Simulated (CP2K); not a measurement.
# C2H5BO2 (SMILES BC(=O)OC): a chain of runs

We compute a structure relaxation (singlet C2H5BO2, PM3), then energy and gradient (doublet [C2H5BO2]−, PM3), then a structure relaxation (doublet [C2H5BO2]−, PM3), then a structure relaxation (doublet [C2H5BO2]−, PM3), then energy and gradient (singlet C2H5BO2, PM3) of C2H5BO2. 

The calculation is run with CP2K 2026.2.

2 further runs of the same task are left out: 1 that didn't finish, 1 set aside as unsound or not needed.

### Step 1. The structure to begin with

C2H5BO2: 10 atoms, total charge 0, spin state singlet. As SMILES, `BC(=O)OC`. The coordinates come from a GFN2-xTB relaxation. This is one conformer, not always the lowest. The run starts from this shape.

Bond lengths: B1–C2 1.598 Å, C2–O3 1.213 Å, C2–O4 1.348 Å, O4–C5 1.420 Å, B1–H6 1.163 Å, B1–H7 1.163 Å, C5–H8 1.092 Å, C5–H9 1.087 Å, C5–H10 1.092 Å. Some angles: B1–C2–O3 126.6°, B1–C2–O4 112.4°, O3–C2–O4 121.0°, C2–O4–C5 116.5°, C2–B1–H6 118.9°, C2–B1–H7 118.2°, O4–C5–H8 110.2°, O4–C5–H9 106.5°, O4–C5–H10 110.2°, H6–B1–H7 122.9°.

### Step 2. A geometry optimisation at PM3 (run 1)

The input, mol.inp:

```
&FORCE_EVAL
    METHOD QUICKSTEP
    &DFT
        &QS
            METHOD PM3
            EPS_DEFAULT 1.0E-10
            &SE
                &COULOMB
                    CUTOFF [angstrom] 50
                    RC_RANGE [angstrom] 0
                &END COULOMB
                &EXCHANGE
                    CUTOFF [angstrom] 50
                    RC_RANGE [angstrom] 0
                &END EXCHANGE
            &END SE
        &END QS
        &POISSON
            PERIODIC NONE
            POISSON_SOLVER ANALYTIC
        &END POISSON
        &SCF
            SCF_GUESS ATOMIC
            EPS_SCF 1.0E-06
            MAX_SCF 100
            &DIAGONALIZATION
                ALGORITHM STANDARD
            &END DIAGONALIZATION
            &MIXING
                METHOD DIRECT_P_MIXING
                ALPHA 0.4
            &END MIXING
        &END SCF
        &PRINT
            &MOMENTS
                PERIODIC F
                REFERENCE COM
                MAX_MOMENT 1
            &END MOMENTS
            &MULLIKEN OFF
            &END MULLIKEN
            &HIRSHFELD OFF
            &END HIRSHFELD
        &END PRINT
    &END DFT
    &SUBSYS
        &CELL
            ABC 13.4 11.7 15.4
            PERIODIC NONE
        &END CELL
        &COORD
            B      6.090910     6.035925     6.089820
            C      7.228990     6.029575     7.211960
            O      8.415540     6.213445     7.039740
            O      6.734870     5.792225     8.443690
            C      7.673340     5.766545     9.509580
            H      4.984460     5.877235     6.411120
            H      6.409700     6.203135     4.983510
            H      8.198070     6.722415     9.573920
            H      7.105030     5.577865    10.416490
            H      8.410590     4.977585     9.344760
        &END COORD
    &END SUBSYS
&END FORCE_EVAL

&MOTION
    &GEO_OPT
        OPTIMIZER LBFGS
        MAX_ITER 100
        MAX_FORCE 4.5E-04
        RMS_FORCE 3.0E-04
    &END GEO_OPT
    &PRINT
        &TRAJECTORY
            &EACH
                GEO_OPT 1
            &END EACH
        &END TRAJECTORY
        &FORCES ON
            &EACH
                GEO_OPT 1
            &END EACH
        &END FORCES
        &RESTART OFF
        &END RESTART
        &RESTART_HISTORY OFF
        &END RESTART_HISTORY
    &END PRINT
&END MOTION

&GLOBAL
    PROJECT mol
    RUN_TYPE GEO_OPT
    PRINT_LEVEL LOW
&END GLOBAL
```

The run is started by

```console
OMP_NUM_THREADS=1 cp2k.psmp -i mol.inp > mol.out 2>&1
```

What it wrote:

```text
CP2K| version string:                                       CP2K version 2026.2
[...]
 GLOBAL| Method name                                                        CP2K
[...]
 GLOBAL| Run type                                                        GEO_OPT
[...]
                             - Atoms:                                         10
[...]
                             - Spherical basis functions:                     25
[...]
 Number of electrons:                                                         28
[...]
     1 P_Mix/Diag. 0.40E+00    0.0     0.75315563       -28.1451505392 -2.81E+01
[...]
  *** SCF run converged in    17 steps ***
[...]
 ENERGY| Total FORCE_EVAL ( QS ) energy [hartree]            -35.237780250988997
[...]
 OPT| Step number                                                              1
[...]
 OPT| Total energy [hartree]                                      -35.2386981082
[...]
 OPT| Step number                                                             23
[...]
 OPT| Total energy [hartree]                                      -35.2402091113
[...]
 OPT| Step number                                                             24
[...]
 OPT| Total energy [hartree]                                      -35.2402093746
[...]
 ***                    GEOMETRY OPTIMIZATION COMPLETED                      ***
[...]
     9 DIIS/Diag.  0.19E-06    0.0     0.00000084       -35.2402093746 -2.56E-11
  *** SCF run converged in     9 steps ***
  Core-core repulsion energy [eV]:                           2040.57137374511285
  Core Hamiltonian energy [eV]:                             -1518.30713402814740
  Two-electron integral energy [eV]:                        -2962.39820839121558
  Electronic energy [eV]:                                   -2999.50623822375519
  Total energy [eV]:                                         -958.93486447864223
  Atomic reference energy [eV]:                               955.78840271162687
  Heat of formation [kcal/mol]:                               -72.55913782834646
[...]
 SE_DIPOLE| Moment [Debye]          1.73779183       0.24894023      -0.10153276
 SE_DIPOLE| Derivative [a.u.]       0.00000000       0.00000000       0.00000000
 ENERGY| Total FORCE_EVAL ( QS ) energy [hartree]            -35.240209374636308
[...]
```

Run time: 1.9 s. Hardware: 1 thread of Intel Xeon Platinum 8259CL at 2.50GHz (Skylake/Cascade Lake), shared host; peak memory 0.19 GiB.

Step by step:

| step | energy from the first frame kept (eV) | largest force (eV/Å) |
| --- | --- | --- |
| 1 | 0.0000 | 0.4602 |
| 2 | -0.0055 | 0.3251 |
| 3 | -0.0111 | 0.3353 |
| 4 | -0.0190 | 0.3892 |
| 5 | -0.0272 | 0.4471 |
| 6 | -0.0321 | 0.1673 |
| 7 | -0.0350 | 0.1599 |
| 8 | -0.0376 | 0.3072 |
| 9 | -0.0382 | 0.2462 |
| 10 | -0.0391 | 0.0710 |
| 11 | -0.0393 | 0.0629 |
| 12 | -0.0397 | 0.0707 |
| 13 | -0.0399 | 0.0460 |
| 14 | -0.0400 | 0.1063 |
| 15 | -0.0402 | 0.0698 |
| 16 | -0.0403 | 0.0543 |
| 17 | -0.0404 | 0.0318 |
| 18 | -0.0405 | 0.0302 |
| 19 | -0.0406 | 0.0277 |
| 20 | -0.0409 | 0.0737 |
| 21 | -0.0410 | 0.0251 |
| 22 | -0.0411 | 0.0537 |
| 23 | -0.0411 | 0.0159 |
| 24 | -0.0411 | 0.0136 |
| 25 | -0.0411 | 0.0136 |

After the run. Bond lengths: B1–C2 1.591 Å, C2–O3 1.212 Å, C2–O4 1.359 Å, O4–C5 1.412 Å, B1–H6 1.183 Å, B1–H7 1.183 Å, C5–H8 1.095 Å, C5–H9 1.093 Å, C5–H10 1.095 Å. Some angles: B1–C2–O3 129.5°, B1–C2–O4 112.2°, O3–C2–O4 118.3°, C2–O4–C5 120.1°, C2–B1–H6 122.8°, C2–B1–H7 121.7°, O4–C5–H8 111.8°, O4–C5–H9 103.0°, O4–C5–H10 111.7°, H6–B1–H7 115.5°.

### Step 3. The doublet anion: energy and forces at PM3 (run 2)

The input, job.inp:

```
&GLOBAL
  PROJECT_NAME job
  RUN_TYPE ENERGY_FORCE
  PRINT_LEVEL MEDIUM
&END GLOBAL

&FORCE_EVAL
  METHOD QUICKSTEP
  &DFT
    CHARGE -1
    MULTIPLICITY 2
    UKS T
    &QS
      METHOD PM3
      EPS_DEFAULT 1.0E-10
      &SE
        &COULOMB
          CUTOFF [angstrom] 50
          RC_RANGE [angstrom] 0
        &END COULOMB
        &EXCHANGE
          CUTOFF [angstrom] 50
          RC_RANGE [angstrom] 0
        &END EXCHANGE
      &END SE
    &END QS
    &POISSON
      PERIODIC NONE
      POISSON_SOLVER ANALYTIC
    &END POISSON
    &SCF
      SCF_GUESS ATOMIC
      EPS_SCF 1.0E-06
      MAX_SCF 50
      &OT
        MINIMIZER DIIS
        PRECONDITIONER FULL_ALL
      &END OT
      &OUTER_SCF
        EPS_SCF 1.0E-06
        MAX_SCF 8
      &END OUTER_SCF
    &END SCF
    &PRINT
      &MOMENTS
        PERIODIC F
        REFERENCE COM
        MAX_MOMENT 1
      &END MOMENTS
      &MO_CUBES
        NLUMO 3
        NHOMO -1
        WRITE_CUBE F
      &END MO_CUBES
      &HIRSHFELD OFF
      &END HIRSHFELD
    &END PRINT
  &END DFT
  &SUBSYS
    &CELL
      ABC 13.5 11.8 15.4
      PERIODIC NONE
    &END CELL
    &COORD
      B      6.140488     6.092955     6.137787
      C      7.308877     6.097866     7.217654
      O      8.497130     6.281501     7.067155
      O      6.847447     5.857077     8.473419
      C      7.743722     5.823777     9.563746
      H      5.002870     5.942580     6.426001
      H      6.358460     6.241815     4.984731
      H      8.262497     6.779589     9.693227
      H      7.087060     5.628568    10.415269
      H      8.480259     5.020411     9.457110
    &END COORD
  &END SUBSYS
  &PRINT
    &FORCES ON
    &END FORCES
  &END PRINT
&END FORCE_EVAL
```

The run is started by

```console
OMP_NUM_THREADS=1 cp2k.psmp -i job.inp -o job.out
```

What it wrote:

```text
CP2K| version string:                                       CP2K version 2026.2
[...]
 GLOBAL| Method name                                                        CP2K
[...]
 GLOBAL| Run type                                                   ENERGY_FORCE
[...]
                             - Atoms:                                         10
[...]
                             - Spherical basis functions:                     25
[...]
 Number of electrons:                                                         15
[...]
     1 OT DIIS     0.15E+00    0.0     0.18548786       -30.0412842430 -3.00E+01
[...]
     9 OT DIIS     0.15E+00    0.0     0.00000073       -35.2589771587 -1.52E-09
  *** SCF run converged in     9 steps ***
  Core-core repulsion energy [eV]:                           2040.57115272352553
  Core Hamiltonian energy [eV]:                             -1546.87490864308393
  Two-electron integral energy [eV]:                        -2906.28361187300925
  Electronic energy [eV]:                                   -3000.01671457958855
  Total energy [eV]:                                         -959.44556185606291
  Atomic reference energy [eV]:                               955.78840271162687
  Heat of formation [kcal/mol]:                               -84.33610006106827
[...]
 SE_DIPOLE| Moment [Debye]         -2.01598515       0.54366259      -5.76856795
 SE_DIPOLE| Derivative [a.u.]       0.00000000       0.00000000       0.00000000
[...]
 ENERGY| Total FORCE_EVAL ( QS ) energy [hartree]            -35.258977158876426
 FORCES| Atomic forces [hartree/bohr]
 FORCES|   Atom     x               y               z               |f|
 FORCES|      1  2.35825507E-02 -3.20603126E-04  2.50215442E-02   3.43848391E-02
 FORCES|      2 -5.00250101E-02 -9.02071268E-04 -4.17638497E-02   6.51731119E-02
 FORCES|      3  3.23385680E-02  3.76223287E-03  3.87924991E-03   3.27869785E-02
 FORCES|      4  1.06819534E-03 -2.43353155E-03  1.87472835E-02   1.89347235E-02
 FORCES|      5 -5.44580046E-03  1.10645927E-04 -5.40580798E-03   7.67409572E-03
 FORCES|      6 -3.85923741E-03 -4.13101929E-04 -7.49301990E-04   3.95295081E-03
 FORCES|      7 -6.75608002E-04  3.94363925E-04 -3.54826592E-03   3.63347769E-03
 FORCES|      8  5.81721922E-04 -3.56263431E-04  1.05642682E-03   1.25752203E-03
 FORCES|      9  1.88078610E-03 -2.69805156E-05  1.59831436E-03   2.46833812E-03
 FORCES|     10  5.53833952E-04  1.85309103E-04  1.16440682E-03   1.30265681E-03
 FORCES| Sum     1.38777878E-16  1.24900090E-16 -5.55111512E-17
 FORCES| Total atomic force                                       1.94784034E-16
[...]
```

It took 2.6 s on 1 thread of Intel Xeon Platinum 8259CL at 2.50GHz (Skylake/Cascade Lake), shared host; peak memory 0.19 GiB.

### Step 4. The doublet anion: a structure relaxation at PM3 (run 3)

The input, run.inp:

```
&GLOBAL
  PROJECT run
  RUN_TYPE GEO_OPT
  PRINT_LEVEL LOW
&END

&FORCE_EVAL
  METHOD Quickstep
  &DFT
    CHARGE -1
    MULTIPLICITY 2
    UNRESTRICTED_KOHN_SHAM T
    &QS
      METHOD PM3
      EPS_DEFAULT 1.0E-10
      &SE
        &COULOMB
          CUTOFF [angstrom] 50
          RC_RANGE [angstrom] 0
        &END
        &EXCHANGE
          CUTOFF [angstrom] 50
          RC_RANGE [angstrom] 0
        &END
      &END
    &END
    &POISSON
      PERIODIC NONE
      POISSON_SOLVER ANALYTIC
    &END
    &SCF
      SCF_GUESS ATOMIC
      EPS_SCF 1.0E-06
      MAX_SCF 50
      &OT
        MINIMIZER DIIS
        PRECONDITIONER FULL_ALL
      &END
      &OUTER_SCF
        EPS_SCF 1.0E-06
        MAX_SCF 8
      &END
    &END
    &PRINT
      &MOMENTS
        PERIODIC F
        REFERENCE COM
        MAX_MOMENT 1
      &END
      &MULLIKEN OFF
      &END
      &HIRSHFELD OFF
      &END
    &END
  &END
  &SUBSYS
    &CELL
      ABC 13.5 11.8 15.4
      PERIODIC NONE
    &END
    &COORD
      B      6.140488     6.092955     6.137787
      C      7.308877     6.097866     7.217654
      O      8.497130     6.281501     7.067155
      O      6.847447     5.857077     8.473419
      C      7.743722     5.823777     9.563746
      H      5.002870     5.942580     6.426001
      H      6.358460     6.241815     4.984731
      H      8.262497     6.779589     9.693227
      H      7.087060     5.628568    10.415269
      H      8.480259     5.020411     9.457110
    &END
  &END
&END

&MOTION
  &GEO_OPT
    OPTIMIZER LBFGS
    MAX_ITER 100
    MAX_FORCE 4.5E-04
    RMS_FORCE 3.0E-04
  &END
  &PRINT
    &TRAJECTORY
      &EACH
        GEO_OPT 1
      &END
    &END
    &FORCES ON
      &EACH
        GEO_OPT 1
      &END
    &END
    &RESTART OFF
    &END
    &RESTART_HISTORY OFF
    &END
  &END
&END
```

The run is started by

```console
OMP_NUM_THREADS=1 cp2k.psmp run.inp > run.out
```

What it wrote:

```text
CP2K| version string:                                       CP2K version 2026.2
 CP2K| Input file name                                                   run.inp

[... 148 lines left out ...]
  *** SCF run converged in     9 steps ***
[... 53 lines left out ...]
  Step     Update method      Time    Convergence         Total energy    Change
[... 80 lines left out ...]
  Total energy [eV]:                                         -944.73408234877866
[... 77 lines left out ...]
  Heat of formation [kcal/mol]:                               254.91833754534062
[... 67 lines left out ...]
  outer SCF iter =    7 RMS gradient =   0.17E-03 energy =        -35.9785671048
[... 66 lines left out ...]
  outer SCF loop FAILED to converge after    9 iterations or  450 steps
[... 1 line left out ...]
 *******************************************************************************
 *   ___                                                                       *
 *  /   \                                                                      *
 * [ABORT]                                                                     *
 *  \___/     SCF run NOT converged. To continue the calculation regardless,   *
 *    |             please set the keyword IGNORE_CONVERGENCE_FAILURE.         *
 *  O/|                                                                        *
 * /| |                                                                        *
 * / \                                                            qs_scf.F:702 *
 *******************************************************************************

 ===== Routine Calling Stack =====

            8 scf_env_do_scf
            7 qs_energies
            6 qs_forces
            5 cp_eval_at
            4 cp_opt_gopt_step
            3 geoopt_lbfgs
            2 cp_geo_opt
            1 CP2K
```

Wall time 13 s (1 thread of Intel Xeon Platinum 8259CL at 2.50GHz (Skylake/Cascade Lake), shared host); peak memory 0.18 GiB.

The run stopped without converging.

[end of part 1 of 2]
